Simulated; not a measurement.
# Monolayer Sc2CSe2 (M2XT2-fcc type, a generated structure): what a tunnelling microscope would see

Aim: relax monolayer Sc2CSe2 (M2XT2-fcc type, a generated structure), then simulate its STM images at several biases.

Program: an electronic-structure code. Level of theory: DFT PBE+D3(BJ), scalar-relativistic, plane waves, PAW. These are calculated values, not measurements.

## 1. The system as given

The structure is trigonal, space group P-3m1 (No. 164). Conventional cell: a = 3.252 Å, b = 3.252 Å, c = 24.680 Å, α = 90.00°, β = 90.00°, γ = 120.00°. Sc (site symmetry 3m) has 3 C at 2.29 Å and 3 Se at 2.76 Å as nearest neighbours. Around C (site symmetry -3m) lie 6 Sc at 2.29 Å. Se (site symmetry 3m) has 3 Sc at 2.76 Å as nearest neighbours.

Structure file:

```
CELL_PARAMETERS angstrom
3.25180 0.00000 0.00000
-1.62590 2.81614 0.00000
0.00000 0.00000 24.67957
ATOMIC_POSITIONS crystal
Sc 0.33333 0.66667 0.55313
Sc 0.66667 0.33333 0.44687
C 0.00000 0.00000 0.50000
Se 0.66667 0.33333 0.63533
Se 0.33333 0.66667 0.36467
```

Free-standing sheet.

## 2. Relaxing the sheet and its cell in the plane

input.yaml

```yaml
crystal:
  lattice:
    - [3.2518, 0.0, 0.0]
    - [-1.6259, 2.81614141, 0.0]
    - [0.0, 0.0, 24.679565303]
  atoms:
    - { symbol: Sc, position: [0.33333333, 0.66666667, 0.5531308299] }
    - { symbol: Sc, position: [0.66666667, 0.33333333, 0.4468691701] }
    - { symbol: C, position: [0.0, 0.0, 0.5] }
    - { symbol: Se, position: [0.66666667, 0.33333333, 0.6353258297] }
    - { symbol: Se, position: [0.33333333, 0.66666667, 0.3646741703] }
basis:
  ecutwfc: 420.0
  fft_grid_basis: typed
kpoints:
  mp_grid: { grid: [12, 12, 1] }
hamiltonian:
  xc: pbe
  dispersion: d3bj
  pseudopotentials: { kind: paw }
scf:
  occupations: { method: gaussian, width: 0.05 }
output:
  forces: true
  eigenvalues: true
  stress: true
efield:
  axis: 3
  dipole_correction: true
  ramp_width: 0.04
relax:
  adjacent_minimum: "off"
  f_tol: 0.02
  max_steps: 60
  cell: { fix: [c, alpha, beta], stress_tol: 0.05 }
```

Run with:

```
$ dft run input.yaml --threads 1 --pin off --max-ram 2211MiB --backend cpu --events-out ev --progress --plain --runs-dir out
```

Log, cut to the lines that bear on the results:

```text
Warning: RAYON_NUM_THREADS=1 ignored (pool sized by the plan → 1); use --threads N
[...]
Pseudopotentials: kind: paw
Pseudopotential: Sc, paw, valence charge 11, recommended cutoff 420 eV (normal), Sc.paw
Pseudopotential: C, paw, valence charge 4, recommended cutoff 420 eV (normal), C.paw
Pseudopotential: Se, paw, valence charge 16, recommended cutoff 420 eV (normal), Se.paw
Functional definition: PBE
[...]
Crystal: 5 atoms, lattice volume = 226.004 Å³
Basis set: ecut = 420 eV, 4511 PW (Γ), exchange–correlation on 48×48×360 points (8 copies of the dense FFT grid, shifted against one another)
Bands: 35, of which v1, the nominal top of the filled ones, is band 29 counted from 1 (28 counted from 0)
Symmetry: 6 space group operations
k-points: 19 of 144 (time reversal used)
[...]
SCF iter   1: F=—  HF=-15466.107529 eV  |F-HF|=—  |Δ(HF+E_count)|=         —  Δρ=1.73e-3  dr2=2.93e-2  ethr=1.77e-3  p=0.000 e·Å  D=1.27e-14 V/Å  ΔV_dip=-0.00 eV  dr2_dipole=6.70e-6  V_vac-E_F(+/−)=5.80/5.80 eV  ⟨swp⟩=6.3  Hψ=2743  notcnv=0
[...]
relax step   1: F+E_penalty+E_count = -15466.10906614 eV  Δ(F+E_penalty+E_count) = +0.000e0 eV  max|allowed force component| = 7.688e-1 eV/Å  Δτ_max = 0.0000 Å  P = +0.075 GPa  Ω = 226.004 Å³  fix = [c, alpha, beta]  reactions: c -1.356 GPa  (9 SCF iters, dr2 threshold 1.00e-7 eV, accepted)
[...]
Work function:   Φ+ = 5.8602 eV   Φ− = 5.8602 eV
Levels:          The Fermi level and band energies are counted from a zero that moves with the ramp; work functions are not
[...]
--- Forces (eV/Å), atoms counted from 1 ---
  atom   1  Sc     0.00000000    -0.00000000    -0.00075620
  atom   2  Sc    -0.00000000     0.00000000     0.00075543
  atom   3  C      0.00000000    -0.00000000     0.00000028
  atom   4  Se     0.00000000     0.00000000    -0.00110392
  atom   5  Se     0.00000000    -0.00000000     0.00110409
[...]
--- Stress (GPa, compression-positive) ---
        0.008439      -0.000000       0.000000
       -0.000000       0.008439      -0.000000
        0.000000      -0.000000      -0.011584
  P = ⅓ Tr σ = 0.0018 GPa (0.018 kbar)
--- Band table (eV; the first three rows and the last of 19) ---
[...]
--- Relaxed structure (5 steps of the walk, 4 accepted, 1 SCFs on fresh bases) ---
  F+E_penalty+E_count = -15466.16415239 eV   max|allowed force component| = 1.104e-3 eV/Å   (the final SCF, on the basis selected at the relaxed cell)
  cell:  # Å, volume = 230.9617 Å³
    - [3.2872742236478767, 2.741749550824506e-34, 5.70679279271343e-82]
    - [-1.6436371118239383, 2.8468629868848296, -7.754206717537481e-83]
    - [4.331175513534191e-81, 1.8210569053547398e-81, 24.679565303]
  atoms:
    - { symbol: Sc, position: [0.33333333333333326, 0.6666666666666665, 0.5508676759848629] }
    - { symbol: Sc, position: [0.6666666666666665, 0.33333333333333326, 0.44913232608222065] }
    - { symbol: C, position: [-5.259167632983115e-25, -3.647369690938102e-35, 0.49999999812753226] }
    - { symbol: Se, position: [0.6666666666666665, 0.33333333333333326, 0.6334285803549056] }
    - { symbol: Se, position: [0.33333333333333326, 0.6666666666666665, 0.36657141945047916] }
```

Run time: 2.1 min. Hardware: 1 thread of Arm Neoverse V1, shared host; peak memory 0.49 GiB.

The steps of the relaxation:

```
step  energy from step 1 (eV/cell)  largest force component (eV/Å)
   1                        0.0000                          0.7688
   2                        0.1691                          1.4133
   3                       -0.0517                          0.1063
   4                       -0.0540                          0.0346
   5                       -0.0542                          0.0011
   6                       -0.0551                          0.0011
```

Step 1 is the start. Step 6 repeats the geometry before it on a plane-wave basis chosen anew for that cell, so its energy need not be comparable with the rows above. Step 2 was tried and not accepted.

|  | before | after | change |
| --- | --- | --- | --- |
| a (Å) | 3.252 | 3.287 | +1.1 % |
| b (Å) | 3.252 | 3.287 | +1.1 % |
| γ (°) | 120.00 | 120.00 | +0.0 % |
| thickness between outer atoms (Å) | 6.680 | 6.586 | -1.4 % |

A dipole layer in the vacuum cancels the field that periodic copies would set up if the slab's two faces differ.

This gives work function 5.86 eV.

## 3. The cell for the images

Clean surface before relaxation. Its planes from the bottom up:

```tsv
plane	atoms per cell	height over the lowest (Å)
1	Se	0.00
2	Sc	2.04
3	C	3.29
4	Sc	4.55
5	Se	6.59
```

## 4. Relaxing the atoms

input.yaml

```yaml
crystal:
  lattice:
    - [3.2872742236, 0.0, 0.0]
    - [-1.6436371118, 2.8468629869, 0.0]
    - [0.0, 0.0, 24.5859187291]
  atoms:
    - { symbol: Sc, position: [0.3333333333, 0.6666666667, 0.5510614286] }
    - { symbol: Sc, position: [0.6666666667, 0.3333333333, 0.4489385737] }
    - { symbol: C, position: [0.0, 0.0, 0.4999999982] }
    - { symbol: Se, position: [0.6666666667, 0.3333333333, 0.6339368035] }
    - { symbol: Se, position: [0.3333333333, 0.6666666667, 0.3660631965] }
basis:
  ecutwfc: 420.0
  fft_grid_basis: typed
kpoints:
  mp_grid: { grid: [9, 9, 1] }
hamiltonian:
  xc: pbe
  dispersion: d3bj
  pseudopotentials: { kind: paw }
scf:
  occupations: { method: gaussian, width: 0.05 }
output:
  forces: true
  eigenvalues: true
efield:
  axis: 3
  dipole_correction: true
  ramp_width: 0.04
relax:
  adjacent_minimum: "off"
  f_tol: 0.04
  max_steps: 40
```

Run with:

```
$ dft run input.yaml --threads 1 --pin off --max-ram 2211MiB --backend cpu --events-out ev --progress --plain --runs-dir out
```

Log:

```text
Warning: RAYON_NUM_THREADS=1 ignored (pool sized by the plan → 1); use --threads N
Engine: dft, aarch64-unknown-linux-gnu
[... 5 set-up lines as earlier in the session ...]
  parameter kappa = 0.804
  parameter beta = 0.06672455060314922
  exchange = pbe_x(kappa = kappa, mu = beta*pi^2/3)
  correlation = pbe_c(beta = beta)
Crystal: 5 atoms, lattice volume = 230.085 Å³
Basis set: ecut = 420 eV, 4607 PW (Γ), exchange–correlation on 48×48×360 points (8 copies of the dense FFT grid, shifted against one another)
Bands: 35, of which v1, the nominal top of the filled ones, is band 29 counted from 1 (28 counted from 0)
[... 1 set-up line as earlier in the session ...]
k-points: 12 of 81 (time reversal used)
Non-local potential: Sc, projectors of the file, l = 0: 3, l = 1: 2, l = 2: 3, l = 3: 1
Non-local potential: C, projectors of the file, l = 0: 2, l = 1: 2, l = 2: 1
Non-local potential: Se, projectors of the file, l = 0: 2, l = 1: 2, l = 2: 3, l = 3: 1
PAW form: soft (Blöchl's): semilocal exchange-correlation on the pseudo side does not see the compensation charge
PAW one-centre angular grid: Sc, 590 points (default); XC on 64 Gauss nodes
PAW one-centre angular grid: C, 110 points (default); XC on 64 Gauss nodes
PAW one-centre angular grid: Se, 590 points (default); XC on 64 Gauss nodes
Initial density: superposition of atomic densities (neutral atoms: chi_scale 0, normalization atom), corrected by the library's trained network
Initial wavefunctions: pseudopotential atomic-orbital guess
Functional: x = pbe(κ = 0.804, μ = 0.2195149727645171), c = pbe(β = 0.06672455060314922)
SCF iter   1: F=—  HF=-15466.185415 eV  |F-HF|=—  |Δ(HF+E_count)|=         —  Δρ=1.94e-3  dr2=5.64e-2  ethr=1.77e-3  p=0.000 e·Å  D=7.74e-9 V/Å  ΔV_dip=-0.00 eV  dr2_dipole=1.02e-5  V_vac-E_F(+/−)=6.04/6.04 eV  ⟨swp⟩=6.2  Hψ=1740  notcnv=0
efield: sawtooth ramp at fractional position 0.9800 (placed from the atoms, in the widest stretch of the axis that holds none; the zero of the levels goes with the place), width 0.0400; the density the first Hamiltonian is built on has a dipole p = 0.000 e·Å; the dipole correction subtracts the counter field D = 7.74e-9 V/Å, which shifts the + side's vacuum level by -0.00 eV against the − side's; the planar-averaged density in the ramp window peaks in size at 1.6e-5 e/Å³
preconditioner: auto → LDOS  [metal: Δε(μ)=0.054 eV  Ē_g=7.297 eV  σ=0.050 eV  W_gap=0.48  n_scr=16 (ndim 8)  ℏωp=11.5 eV  f_vac=0.592  D(μ)=4.55/eV (n_scr^D=14)  β→1.0]
SCF iter   2: F=—  HF=-15466.185123 eV  |F-HF|=—  |Δ(HF+E_count)|=   2.92e-4  Δρ=1.67e-3  dr2=1.02e-2  ethr=9.72e-5  p=-0.000 e·Å  D=-4.50e-5 V/Å  ΔV_dip=0.00 eV  dr2_dipole=2.59e-6  V_vac-E_F(+/−)=5.84/5.84 eV  ⟨swp⟩=2.0  Hψ=665  notcnv=0  defer=20
SCF iter   3: F=—  HF=-15466.183573 eV  |F-HF|=—  |Δ(HF+E_count)|=   1.55e-3  Δρ=6.85e-4  dr2=3.32e-3  ethr=1.76e-5  p=0.000 e·Å  D=1.44e-5 V/Å  ΔV_dip=-0.00 eV  dr2_dipole=1.13e-6  V_vac-E_F(+/−)=5.89/5.89 eV  ⟨swp⟩=2.0  Hψ=613  notcnv=0  defer=20
SCF iter   4: F=—  HF=-15466.183381 eV  |F-HF|=—  |Δ(HF+E_count)|=   1.92e-4  Δρ=2.27e-4  dr2=6.81e-4  ethr=5.72e-6  p=0.000 e·Å  D=6.87e-7 V/Å  ΔV_dip=-0.00 eV  dr2_dipole=1.39e-8  V_vac-E_F(+/−)=5.89/5.89 eV  ⟨swp⟩=2.0  Hψ=467  notcnv=0  defer=20
iter 5 did not close the SCF: its close was put off for the readings that it lacked (scf_convergence_deferred on its scf_iter line)
SCF iter   5: F=-15466.183335 eV  HF=-15466.183348 eV  |F-HF|=1.29e-5  |Δ(HF+E_count)|=   3.24e-5  Δρ=7.38e-5  dr2=2.15e-5  ethr=1.17e-6  p=-0.000 e·Å  D=-8.09e-7 V/Å  ΔV_dip=0.00 eV  dr2_dipole=3.83e-8  V_vac-E_F(+/−)=5.88/5.88 eV  ⟨swp⟩=2.0  Hψ=454  notcnv=0  defer=20
SCF iter   6: F=-15466.183349 eV  HF=-15466.183349 eV  |F-HF|=6.72e-7  |Δ(HF+E_count)|=   6.55e-7  Δρ=1.54e-5  dr2=6.58e-7  ethr=3.70e-8  p=-0.000 e·Å  D=-4.23e-7 V/Å  ΔV_dip=0.00 eV  dr2_dipole=1.46e-8  V_vac-E_F(+/−)=5.89/5.89 eV  ⟨swp⟩=9.6  Hψ=1870  notcnv=0
SCF 1 converged in 6 iterations: F = -15466.183349 eV  dr2 = 6.58e-7
relax step   1: F+E_penalty+E_count = -15466.18334946 eV  Δ(F+E_penalty+E_count) = +0.000e0 eV  max|allowed force component| = 2.853e-2 eV/Å  Δτ_max = 0.0000 Å  (6 SCF iters, dr2 threshold 4.00e-5 eV, accepted)
Initial density: handed on by an earlier stage of this run
Initial wavefunctions: those handed on with the density
iter 1 solved again at ethr=1.14e-9 eV; its pass at ethr=3.10e-3 eV (dr2=6.63e-7 eV) is discarded
SCF iter   1: F=—  HF=-15466.183357 eV  |F-HF|=—  |Δ(HF+E_count)|=         —  Δρ=1.54e-5  dr2=6.62e-7  ethr=1.14e-9  p=-0.000 e·Å  D=-4.23e-7 V/Å  ΔV_dip=0.00 eV  dr2_dipole=1.47e-8  V_vac-E_F(+/−)=5.89/5.89 eV  ⟨swp⟩=1.0  Hψ=1128  notcnv=0
efield: sawtooth ramp at fractional position 0.9800 (handed on by an earlier solve), width 0.0400; the density the first Hamiltonian is built on has a dipole p = -0.000 e·Å; the dipole correction subtracts the counter field D = -4.23e-7 V/Å, which shifts the + side's vacuum level by +0.00 eV against the − side's; the planar-averaged density in the ramp window peaks in size at 1.3e-5 e/Å³
preconditioner: auto → LDOS  [metal: Δε(μ)=0.037 eV  Ē_g=7.317 eV  σ=0.050 eV  W_gap=0.36  n_scr=16 (ndim 8)  ℏωp=11.5 eV  f_vac=0.593  D(μ)=4.72/eV (n_scr^D=14)  β→1.0]
SCF iter   2: F=—  HF=-15466.183350 eV  |F-HF|=—  |Δ(HF+E_count)|=   6.93e-6  Δρ=7.36e-6  dr2=1.99e-7  ethr=1.14e-9  p=-0.000 e·Å  D=-1.06e-7 V/Å  ΔV_dip=0.00 eV  dr2_dipole=2.55e-10  V_vac-E_F(+/−)=5.89/5.89 eV  ⟨swp⟩=2.0  Hψ=504  notcnv=0
SCF iter   3: F=-15466.183350 eV  HF=-15466.183350 eV  |F-HF|=1.95e-8  |Δ(HF+E_count)|=   3.48e-8  Δρ=4.11e-6  dr2=6.62e-8  ethr=1.72e-10  p=0.000 e·Å  D=2.13e-8 V/Å  ΔV_dip=-0.00 eV  dr2_dipole=7.27e-11  V_vac-E_F(+/−)=5.89/5.89 eV  ⟨swp⟩=5.8  Hψ=1434  notcnv=0
SCF 2 converged in 3 iterations: F = -15466.183350 eV  dr2 = 6.62e-8
relax step   2: F+E_penalty+E_count = -15466.18334978 eV  Δ(F+E_penalty+E_count) = -3.198e-7 eV  max|allowed force component| = 2.889e-2 eV/Å  Δτ_max = 0.0000 Å  (3 SCF iters, accepted)
SCF converged after 3 iterations
Free energy (F): -15466.183350 eV
Harris-Foulkes:  -15466.183350 eV  (|F-HF|=1.95e-8)
Internal energy: -15466.177447 eV  (E = F + TS)
E sigma→0 (E₀):  -15466.180398 eV
Entropy (-TS):   -0.005903 eV (-1.181 meV/atom)
Fermi energy:    0.252504 eV
Dipole field:    D = 0.000011 V/Å  (p = 0.000014 e·Å, saw-weighted, corrected)
Work function:   Φ+ = 5.8859 eV   Φ− = 5.8861 eV
Levels:          The Fermi level and band energies are counted from a zero that moves with the ramp; work functions are not
--- Per-component energies (eV) ---
  E_band       = -1534.840750
  E_kinetic    = 850.625993
  E_local      = -59600.278446  (includes V_loc(G=0)·N_el)
  E_nonlocal   = -1001.084465
  E_hartree    = 29266.966786
  E_xc         = -467.717874
  E_vxc        = -517.670340  (∫ρ·V_xc dr)
  E_paw        = -5832.153676  (= ΣΔE_a)
  E_vpaw       = 199.636727  (= ΣTr[D̂ρ^β])
  E_aug_tail   = -0.001154  (compensation charges beyond the density's cutoff)
  E_efield     = 0.000000  (sawtooth field / dipole correction)
  E_vefield    = 0.000000  (∫n·V_field dr)
  E_ewald      = 21319.049691
  E_disp       = -1.584301  (pairwise vdW)
  E_smearing   = -0.005903  (= −TS)
  E_closure    = -0.000000  (closes the sum)
  Σ components = -15466.183350   (vs F -15466.183350, Δ=0.00e0)
--- Forces (eV/Å), atoms counted from 1 ---
  atom   1  Sc     0.00000000     0.00000000     0.02887406
  atom   2  Sc     0.00000000    -0.00000000    -0.02888658
  atom   3  C     -0.00000000     0.00000000    -0.00000091
  atom   4  Se     0.00000000    -0.00000000    -0.02384112
  atom   5  Se     0.00000000     0.00000000     0.02384917
  max |Σ_I F_I| component: 5.40e-6 eV/Å
--- Band table (eV; the first three rows and the last of 12) ---
  k-point 0: bands = ["-47.8011", "-47.7500", "-46.9578", "-46.9578", "-46.9578", "-46.9578", "-46.8464", "-46.8464", "-46.8464", "-46.8464", "-46.8077", "-46.8077", "-26.6471", "-26.3279", "-26.3076", "-26.3076", "-26.2703", "-26.2703", "-12.9518", "-12.9077", "-8.8912", "-3.6987", "-2.4711", "-0.9177", "-0.3574", "-0.3574", "1.5444", "1.5444", "2.1622", "2.1622", "2.5380", "3.0849", "3.0849", "4.5072", "4.5072"]
  k-point 1: bands = ["-47.7950", "-47.7466", "-46.9578", "-46.9578", "-46.9574", "-46.9573", "-46.8465", "-46.8464", "-46.8464", "-46.8464", "-46.8075", "-46.8075", "-26.6345", "-26.3704", "-26.3211", "-26.3110", "-26.3019", "-26.2747", "-12.8030", "-12.7658", "-8.7804", "-3.4805", "-2.4725", "-0.8999", "-0.5012", "-0.3211", "0.6465", "0.9666", "1.3754", "1.7553", "2.5581", "3.0029", "3.3387", "4.1482", "4.5047"]
  k-point 2: bands = ["-47.7792", "-47.7386", "-46.9577", "-46.9577", "-46.9561", "-46.9561", "-46.8467", "-46.8467", "-46.8465", "-46.8465", "-46.8069", "-46.8069", "-26.6089", "-26.4738", "-26.3888", "-26.3525", "-26.3078", "-26.2885", "-12.3916", "-12.3709", "-8.4968", "-2.9176", "-2.4465", "-1.3308", "-1.0717", "-0.8457", "-0.5004", "-0.2899", "0.9337", "1.1984", "1.9278", "3.2272", "3.8235", "3.9099", "4.4966"]
  k-point 11: bands = ["-47.7303", "-47.7303", "-46.9554", "-46.9554", "-46.9553", "-46.9553", "-46.8474", "-46.8474", "-46.8466", "-46.8466", "-46.8055", "-46.8055", "-26.5979", "-26.5708", "-26.5708", "-26.4678", "-26.3506", "-26.3506", "-11.0982", "-11.0982", "-7.7599", "-2.9653", "-2.9540", "-2.8939", "-2.8939", "-1.4881", "-1.4881", "-1.2587", "-1.2587", "-0.5848", "3.0240", "3.8237", "3.8237", "4.0487", "4.9689"]
--- Relaxed structure (2 steps of the walk, 2 accepted, 0 SCFs on fresh bases) ---
  F+E_penalty+E_count = -15466.18334978 eV   max|allowed force component| = 2.889e-2 eV/Å
  atoms:
    - { symbol: Sc, position: [0.33333333333333337, 0.6666666666666667, 0.5510614286] }
    - { symbol: Sc, position: [0.6666666666666667, 0.33333333333333337, 0.44893857370000007] }
    - { symbol: C, position: [0.0, 0.0, 0.4999999982000001] }
    - { symbol: Se, position: [0.6666666666666667, 0.33333333333333337, 0.6339368035000001] }
    - { symbol: Se, position: [0.33333333333333337, 0.6666666666666667, 0.3660631965000001] }
```

It took 18 s on 1 thread of Arm Neoverse V1, shared host; peak memory 0.45 GiB.

The steps of the relaxation:

| step | E - E(step 1) (eV/cell) | largest force component (eV/Å) |
| --- | --- | --- |
| 1 | 0.0000 | 0.0285 |
| 2 | 0.0000 | 0.0289 |

Step 1 is the start.

Read from this run: work function 5.89 eV.

[end of part 1 of 2]
